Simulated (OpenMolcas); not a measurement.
# A workflow on C3H8Si (SMILES CC(C)[SiH]), part 2 of 2

OpenMolcas 26.06. The steps go on from the part before.

## (4) The vertical excitations at RASSCF(6,10)/ANO-RCC-VDZP (DKH2, RICD fitting, 4 states averaged) (run 6)

step6.inp

```
* C3H8Si RASSCF

&GATEWAY
  Coord
  12
  bohr
  C     -0.47828968     1.71398160    -2.00840093
  C      0.18443727    -0.82448751    -0.86965196
  C      1.49269467    -0.67557709     1.70850139
  Si    -2.20908984    -2.84536063     0.88363594
  H     -1.58755892     1.48815932    -3.73504369
  H     -1.60740104     2.83251049    -0.68861620
  H      1.20980266     2.80888891    -2.49897383
  H      1.31184788    -1.95473270    -2.17394093
  H      1.41805048     1.22057410     2.50388712
  H      0.53800503    -1.91032414     3.20988880
  H      3.41567997    -1.41257028     1.71681618
  H     -3.54285854    -0.54537496     2.01633777
  Basis=ANO-RCC-VDZP
  Group=NoSym
  RICD

&SEWARD

&RASSCF
  FileOrb=$CurrDir/step2.RasOrb
  Spin=1
  Nactel=6 3 3
  Inactive=17
  Ras1=2
  Ras2=2
  Ras3=6
  CIRoot=4 4 1
  OrbListing=Nothing
```

Run with:

```console
$ export MOLCAS_MEM=1860
$ pymolcas step6.inp > step6.log
```

Standard output:

```text
--- Start Module: gateway ---

                                              &GATEWAY

                       available to each process: 1.9 GB of memory, 1 thread

++    Symmetry information:
      ---------------------

                    Character Table for C1

                             E
                    a        1  x, y, xy, Rz, z, xz, Ry, yz, Rx, I
--

++    Basis set information:
      ----------------------

      Basis set label: C.ANO-RCC...3S2P1D.

      Electronic valence basis set:
      ------------------
      Associated Effective Charge   6.000000 au
      Associated Actual Charge      6.000000 au
      Nuclear Model: Point charge

      Shell  nPrim  nBasis  Cartesian Spherical Contaminant
         s      14       3        X
         p       9       2        X
         d       4       1                 X

      Basis set label: SI.ANO-RCC...4S3P1D.

      Electronic valence basis set:
      ------------------
      Associated Effective Charge  14.000000 au
      Associated Actual Charge     14.000000 au
      Nuclear Model: Point charge

      Shell  nPrim  nBasis  Cartesian Spherical Contaminant
         s      17       4        X
         p      12       3        X
         d       5       1                 X

      Basis set label: H.ANO-RCC...2S1P.

      Electronic valence basis set:
      ------------------
      Associated Effective Charge   1.000000 au
      Associated Actual Charge      1.000000 au
      Nuclear Model: Point charge

      Shell  nPrim  nBasis  Cartesian Spherical Contaminant
         s       8       2        X
         p       4       1        X
--

++    Molecular structure info:
      -------------------------

                    ************************************************
                    **** Cartesian Coordinates / bohr, angstrom ****
                    ************************************************

     Center  Label                x              y              z                     x              y              z
        1      C1              -0.478290       1.713982      -2.008401             -0.253100       0.907000      -1.062800
        2      C2               0.184437      -0.824488      -0.869652              0.097600      -0.436300      -0.460200
        3      C3               1.492695      -0.675577       1.708501              0.789900      -0.357500       0.904100
[... 8 lines of this table left out ...]
       12      H12             -3.542859      -0.545375       2.016338             -1.874800      -0.288600       1.067000

                    ***************************************
                    *    InterNuclear Distances / bohr    *
                    ***************************************

               1 C1            2 C2            3 C3            4 SI4           5 H5            6 H6
    1 C1       0.000000
    2 C2       2.860032        0.000000
    3 C3       4.838402        2.894924        0.000000
    4 SI4      5.669846        3.589835        4.369390        0.000000
[... 7 lines of this table left out ...]
   12 H12      5.540288        4.722243        5.046634        2.889963        6.406001        4.740557

               7 H7            8 H8            9 H9           10 H10          11 H11          12 H12
    7 H7       0.000000
    8 H8       4.775788        0.000000
    9 H9       5.253069        5.654726        0.000000
   10 H10      7.437298        5.439341        3.327979        0.000000
   11 H11      6.360778        4.456236        3.397566        3.279945        0.000000
   12 H12      7.363893        6.566041        5.288374        4.465546        7.018761        0.000000

                    *******************************************
                    *    InterNuclear Distances / angstrom    *
                    *******************************************

               1 C1            2 C2            3 C3            4 SI4           5 H5            6 H6
    1 C1       0.000000
    2 C2       1.513464        0.000000
    3 C3       2.560372        1.531928        0.000000
    4 SI4      3.000353        1.899659        2.312182        0.000000
[... 7 lines of this table left out ...]
   12 H12      2.931794        2.498903        2.670564        1.529303        3.389910        2.508595

               7 H7            8 H8            9 H9           10 H10          11 H11          12 H12
    7 H7       0.000000
    8 H8       2.527238        0.000000
    9 H9       2.779804        2.992352        0.000000
   10 H10      3.935648        2.878375        1.761090        0.000000
   11 H11      3.365979        2.358139        1.797914        1.735672        0.000000
   12 H12      3.896804        3.474599        2.798487        2.363065        3.714168        0.000000

                    **************************************
                    *    Valence Bond Angles / degree    *
                    **************************************
                          Atom centers                 Phi
                      2 C2       1 C1       5 H5       111.12
                      2 C2       1 C1       6 H6       110.66
                      2 C2       1 C1       7 H7       112.00
                      5 H5       1 C1       6 H6       107.45
                      5 H5       1 C1       7 H7       107.32
[... 85 lines left out ...]
      Nuclear repulsion energy =  159.99097302
[... 40 lines left out ...]
      weights                                0.250 0.250 0.250 0.250
[... 27 lines left out ...]
                                         RASSCF iterations: Energy and convergence statistics
[... 9 lines left out ...]
      No convergence after200 iterations
[... 7 lines left out ...]
      Note: transformation to natural orbitals
[... 2 lines left out ...]
      printout of CI-coefficients larger than  0.05 for root  1
      energy=    -407.873039
      conf/sym  1111111111     Coeff  Weight
[... 6 lines left out ...]
      printout of CI-coefficients larger than  0.05 for root  2
      energy=    -407.732865
      conf/sym  1111111111     Coeff  Weight
[... 6 lines left out ...]
      printout of CI-coefficients larger than  0.05 for root  3
      energy=    -407.669147
      conf/sym  1111111111     Coeff  Weight
[... 6 lines left out ...]
      printout of CI-coefficients larger than  0.05 for root  4
      energy=    -407.638385
      conf/sym  1111111111     Coeff  Weight
[... 6 lines left out ...]
      Natural orbitals and occupation numbers for root  1
[... 2 lines left out ...]
      Natural orbitals and occupation numbers for root  2
[... 2 lines left out ...]
      Natural orbitals and occupation numbers for root  3
[... 2 lines left out ...]
      Natural orbitals and occupation numbers for root  4
[... 3 lines left out ...]
      *                                                    Final results                                                     *
[... 2 lines left out ...]
++    Final optimization conditions:
[... 3 lines left out ...]
      RASSCF energy for state  4                   -407.63838481
[... 9 lines left out ...]
      Final state energy(ies):
[... 2 lines left out ...]
::    RASSCF root number  1 Total energy:   -407.87303929
::    RASSCF root number  2 Total energy:   -407.73286521
::    RASSCF root number  3 Total energy:   -407.66914704
::    RASSCF root number  4 Total energy:   -407.63838481
      Von Neumann Entropy (Root   1) =  0.50466
[... 28 lines left out ...]
      Dipole Moment (debye):
[... 56 lines left out ...]
      Von Neumann Entropy (Root   2) =  1.37489
[... 28 lines left out ...]
      Dipole Moment (debye):
[... 56 lines left out ...]
      Von Neumann Entropy (Root   3) =  1.50499
[... 10 lines left out ...]
                C1      C2      C3      SI4     H5      H6      H7      H8      H9      H10     H11     H12
      Total    5.7418  5.9860  5.7694 14.1487  1.0697  1.0606  1.0652  1.0245  1.0501  1.0377  1.0627  0.9836

      N-E      0.2582  0.0140  0.2306 -0.1487 -0.0697 -0.0606 -0.0652 -0.0245 -0.0501 -0.0377 -0.0627  0.0164

      Total electronic charge=   40.000000

      Total            charge=   -0.000000
--

      Expectation values of various properties for root number:  3
      -----------------------------------------------------------

++    Molecular properties:
      ---------------------

      Charge (e):
                      =   -0.0000
      Dipole Moment (debye):
      Origin of the operator (angstrom)=   -0.3398   -0.5472    0.0811
                   X=  2.7424E+00               Y=  3.1485E+00               Z= -4.6979E-01           Total=  4.2017E+00
      Quadrupole Moment (debye*angstrom):
      Origin of the operator (angstrom)=   -0.3398   -0.5472    0.0811
                  XX= -3.7704E+01              XY= -3.6745E+00              XZ= -1.5735E+00              YY= -4.0762E+01
                  YZ=  1.3621E+00              ZZ= -3.4329E+01
      In traceless form (debye*angstrom)
                  XX= -1.5833E-01              XY= -5.5118E+00              XZ= -2.3603E+00              YY= -4.7457E+00
                  YZ=  2.0431E+00              ZZ=  4.9040E+00
--

      LoProp population analysis for root number:  3
      -----------------------------------------------

++    LoProp analysis:
      ----------------

++    Static properties:
      ------------------

      LoProp Charges per center

                   C1       C2       C3       SI4      H5       H6       H7       H8       H9       H10
      Nuclear      6.0000   6.0000   6.0000  14.0000   1.0000   1.0000   1.0000   1.0000   1.0000   1.0000
      Electronic  -6.2628  -6.0776  -6.2876 -14.1105  -0.9033  -0.9059  -0.9042  -0.8853  -0.8912  -0.9037

      Total       -0.2628  -0.0776  -0.2876  -0.1105   0.0967   0.0941   0.0958   0.1147   0.1088   0.0963

                   H11      H12
      Nuclear      1.0000   1.0000
      Electronic  -0.8943  -0.9736

      Total        0.1057   0.0264
--

      Natural Bond Order analysis for root number:  3

++    Natural Bond Order analysis
      ---------------------------
      Based on LoProp computed density
      -------------------------------------------------------------------------------------
      Atom A       Atom B       Bond Order
      -------------------------------------------------------------------------------------
      NBO located      0.997 non-bonded electrons on atom C1
      NBO located      1.000 non-bonded electrons on atom C2
      NBO located      0.996 non-bonded electrons on atom C3
      NBO located      0.993 non-bonded electrons on atom SI4
      NBO located      1.000 non-bonded electrons on atom SI4
      NBO located      0.999 non-bonded electrons on atom SI4
      NBO located      0.999 non-bonded electrons on atom SI4
      NBO located      0.999 non-bonded electrons on atom SI4
      The remaining   15.281 electrons are to be considered as diffuse
--

--

      Von Neumann Entropy (Root   4) =  1.43088

      Mulliken population analysis for root number:  4
      -----------------------------------------------

++    Molecular charges:
      ------------------

      Mulliken charges per centre
      ---------------------------

                C1      C2      C3      SI4     H5      H6      H7      H8      H9      H10     H11     H12
      Total    5.6908  5.9288  5.6520 13.2290  1.1430  1.1619  1.0750  1.2204  1.1224  1.3012  1.1941  1.2813

      N-E      0.3092  0.0712  0.3480  0.7710 -0.1430 -0.1619 -0.0750 -0.2204 -0.1224 -0.3012 -0.1941 -0.2813

      Total electronic charge=   40.000000

      Total            charge=   -0.000000
--

      Expectation values of various properties for root number:  4
      -----------------------------------------------------------

++    Molecular properties:
      ---------------------

      Charge (e):
                      =   -0.0000
      Dipole Moment (debye):
      Origin of the operator (angstrom)=   -0.3398   -0.5472    0.0811
                   X= -2.2149E+00               Y= -2.7807E+00               Z= -1.9266E-01           Total=  3.5602E+00
      Quadrupole Moment (debye*angstrom):
      Origin of the operator (angstrom)=   -0.3398   -0.5472    0.0811
                  XX= -4.6143E+01              XY=  5.6150E+00              XZ=  2.0366E-01              YY= -4.5706E+01
                  YZ= -3.2190E+00              ZZ= -4.8152E+01
      In traceless form (debye*angstrom)
                  XX=  7.8558E-01              XY=  8.4225E+00              XZ=  3.0549E-01              YY=  1.4419E+00
                  YZ= -4.8285E+00              ZZ= -2.2275E+00
--

      LoProp population analysis for root number:  4
      -----------------------------------------------

++    LoProp analysis:
      ----------------

++    Static properties:
      ------------------

      LoProp Charges per center

                   C1       C2       C3       SI4      H5       H6       H7       H8       H9       H10
      Nuclear      6.0000   6.0000   6.0000  14.0000   1.0000   1.0000   1.0000   1.0000   1.0000   1.0000
      Electronic  -6.2839  -6.1381  -6.2568 -13.3002  -0.9570  -0.9775  -0.9307  -0.9868  -0.9718  -1.0024

      Total       -0.2839  -0.1381  -0.2568   0.6998   0.0430   0.0225   0.0693   0.0132   0.0282  -0.0024

                   H11      H12
      Nuclear      1.0000   1.0000
      Electronic  -0.9892  -1.2056

      Total        0.0108  -0.2056
--

      Natural Bond Order analysis for root number:  4

++    Natural Bond Order analysis
      ---------------------------
      Based on LoProp computed density
      -------------------------------------------------------------------------------------
      Atom A       Atom B       Bond Order
      -------------------------------------------------------------------------------------
      NBO located      0.994 non-bonded electrons on atom C1
      NBO located      0.997 non-bonded electrons on atom C2
      NBO located      0.991 non-bonded electrons on atom C3
      NBO located      0.974 non-bonded electrons on atom SI4
      NBO located      1.000 non-bonded electrons on atom SI4
      NBO located      0.999 non-bonded electrons on atom SI4
      NBO located      0.999 non-bonded electrons on atom SI4
      NBO located      0.999 non-bonded electrons on atom SI4
      The remaining   14.059 electrons are to be considered as diffuse
--

--

      Average orbitals are written to the RASORB file
      Natural orbitals for root   1 are written to the RASORB.1 file
      Natural orbitals for root   2 are written to the RASORB.2 file
      Natural orbitals for root   3 are written to the RASORB.3 file
      Natural orbitals for root   4 are written to the RASORB.4 file
      Spin density orbitals for root   1 are written to the SPDORB.1 file
      Spin density orbitals for root   2 are written to the SPDORB.2 file
      Spin density orbitals for root   3 are written to the SPDORB.3 file
      Spin density orbitals for root   4 are written to the SPDORB.4 file

--- Stop Module: rasscf /rc=_RC_NOT_CONVERGED_ ---
           step6.RasOrb.2 step6.RasOrb.3 step6.RasOrb.4 step6.rasscf.h5 step6.SpdOrb.1 step6.SpdOrb.2 step6.SpdOrb.3 step6.SpdOrb.4 xmldump
--- Module rasscf spent 3 minutes 51 seconds ---

.#######################.
.# Convergence problem #.
.#######################.

    Timing: Wall=235.43 User=185.66 System=49.70
```

Run time: 3.9 min. Hardware: 1 thread of Intel Xeon Platinum 8375C at 2.90GHz (Ice Lake), shared host; peak memory 0.086 GiB.

No converged result was reached.

Run 7 isn't shown in full; the table further down has it.

## (5) The vertical excitations at SC-NEVPT2(6,6)/ANO-RCC-VDZP (DKH2, RICD fitting, pt2 variant QD-SC-NEVPT2, 4 states averaged) (run 8)

step8.input

```
* C3H8Si NEVPT2

&GATEWAY
  Coord
  12
  bohr
  C     -0.47828968     1.71398160    -2.00840093
  C      0.18443727    -0.82448751    -0.86965196
  C      1.49269467    -0.67557709     1.70850139
  Si    -2.20908984    -2.84536063     0.88363594
  H     -1.58755892     1.48815932    -3.73504369
  H     -1.60740104     2.83251049    -0.68861620
  H      1.20980266     2.80888891    -2.49897383
  H      1.31184788    -1.95473270    -2.17394093
  H      1.41805048     1.22057410     2.50388712
  H      0.53800503    -1.91032414     3.20988880
  H      3.41567997    -1.41257028     1.71681618
  H     -3.54285854    -0.54537496     2.01633777
  Basis=ANO-RCC-VDZP
  Group=NoSym
  RICD

&SEWARD

&RASSCF
  FileOrb=$CurrDir/step2.RasOrb
  Spin=1
  Nactel=6 0 0
  Inactive=17
  Ras2=6
  CIRoot=4 4 1
  OrbListing=Nothing

&CASPT2
  SC-NEVPT2
  Multistate=all
```

Run with:

```console
$ export MOLCAS_MEM=1860
$ pymolcas step8.input > step8.log
```

Standard output, shortened:

```text
--- Start Module: gateway ---
[...]
--- Stop Module: gateway /rc=_RC_ALL_IS_WELL_ ---
[...]
      Basis functions          100
[...]
--- Start Module: rasscf ---
[...]
      Number of active orbitals                  6
[...]
      Spin quantum number                      0.0
[...]
      Active orbitals                            6
[...]
      Number of CSFs                           175
[...]
      Number of root(s) required                 4
[...]
      Convergence after  4 iterations
[...]
      printout of CI-coefficients larger than  0.05 for root  1
      energy=    -407.843244
      conf/sym  111111     Coeff  Weight
             1  222000  -0.97261 0.94596
             2  22ud00   0.06209 0.00386
             5  2u2d00   0.06247 0.00390
            11  220200   0.08268 0.00684
            13  220020   0.06643 0.00441
            21  2ud0ud   0.07130 0.00508
[...]
      Natural orbitals and occupation numbers for root  1
      sym 1:   1.983829   1.973528   1.957898   0.035179   0.030980   0.018584
      Natural orbitals and occupation numbers for root  2
      sym 1:   1.975210   1.953153   0.916110   1.094726   0.034250   0.026550
      Natural orbitals and occupation numbers for root  3
      sym 1:   1.967511   1.100353   1.933214   0.917989   0.049497   0.031436
      Natural orbitals and occupation numbers for root  4
      sym 1:   1.944641   1.877591   0.150877   1.972467   0.041189   0.013235
      ************************************************************************************************************************
      *                                                    Final results                                                     *
[...]
::    RASSCF root number  1 Total energy:   -407.84324422
::    RASSCF root number  2 Total energy:   -407.70114259
[...]
      Total electronic charge=   40.000000
      Total            charge=   -0.000000
[...]
      Dipole Moment (debye):
      Origin of the operator (angstrom)=   -0.3398   -0.5472    0.0811
                   X=  3.4333E+00               Y=  5.8204E-01               Z=  8.5918E-01           Total=  3.5867E+00
      Quadrupole Moment (debye*angstrom):
[...]
--- Stop Module: rasscf /rc=_RC_ALL_IS_WELL_ ---
[...]
::    QD-SC-NEVPT2 Root  1     Total energy:   -408.36904589
::    QD-SC-NEVPT2 Root  2     Total energy:   -408.22975155
::    QD-SC-NEVPT2 Root  3     Total energy:   -408.16350545
::    QD-SC-NEVPT2 Root  4     Total energy:   -408.08379921
[...]
```

Run time: 13 s. Hardware: 1 thread of Intel Xeon Platinum 8375C at 2.90GHz (Ice Lake), shared host; peak memory 0.086 GiB.

The roots found:

| excited state | energy (eV) |
| --- | --- |
| 1 | 3.790 |
| 2 | 5.593 |
| 3 | 7.762 |

## (6) Overview of the runs

| run | level | integral approximation | task | partner | energy (Eh) | dipole moment (D) of the reference | wall time |
| --- | --- | --- | --- | --- | --- | --- | --- |
| 1 | HF/ANO-RCC-MB (DKH2) | none | energy | base | -407.581228 | 1.15 | 4.2 s |
| 2 | CASSCF(6,6)/ANO-RCC-VDZP (DKH2, RICD fitting, 4 states averaged) | RICD | excited | base | -407.843244 | 1.93 | 17 s |
| 3 | CASPT2[IPEA 0.1](6,6)/ANO-RCC-VDZP (DKH2, RICD fitting, ipea shift 0.1 Eh, pt2 variant MS, real shift 0.2 Eh, 4 states averaged) | RICD | excited | base | -408.380832 | 1.93 | 24 s |
| 4 | CASSCF(6,6)/ANO-RCC-VDZP (DKH2, RICD fitting, 4 states averaged, root 1) | RICD | gradient | base | -407.843244 | 1.93 | 21 s |
| 5 | CASPT2[IPEA 0.5](6,6)/ANO-RCC-VDZP (DKH2, RICD fitting, ipea shift 0.5 Eh, pt2 variant XMS, 4 states averaged) | RICD | excited | base | -408.378986 | 1.93 | 16 s |
| 6 | RASSCF(6,10)/ANO-RCC-VDZP (DKH2, RICD fitting, 4 states averaged) | RICD | excited | base | not converged | – | 3.9 min |
| 7 | CASPT2[IPEA 0](6,6)/ANO-RCC-VDZP (DKH2, RICD fitting, ipea shift 0 Eh, pt2 variant XMS, 4 states averaged) | RICD | excited | C2–H8 1.20 Å | -408.375351 | 1.92 | 20 s |
| 8 | SC-NEVPT2(6,6)/ANO-RCC-VDZP (DKH2, RICD fitting, pt2 variant QD-SC-NEVPT2, 4 states averaged) | RICD | excited | base | -408.369046 | 1.93 | 13 s |

## (7) What came out

What follows sums up all 2 parts.

| quantity | value |
| --- | --- |
| run 8, SC-NEVPT2(6,6)/ANO-RCC-VDZP: energy of the lowest of 4 roots | -408.36905 Eh |
| run 8, SC-NEVPT2(6,6)/ANO-RCC-VDZP: dipole moment (CASSCF density) | 1.93 D |
| run 8, SC-NEVPT2(6,6)/ANO-RCC-VDZP: lowest excitation energy within this active space | 3.79 eV |

What this shows: In run 1 the basis is minimal, so the values are rough. All runs together took 5.9 min, the longest 3.9 min. 1 of the 8 runs did not end normally.
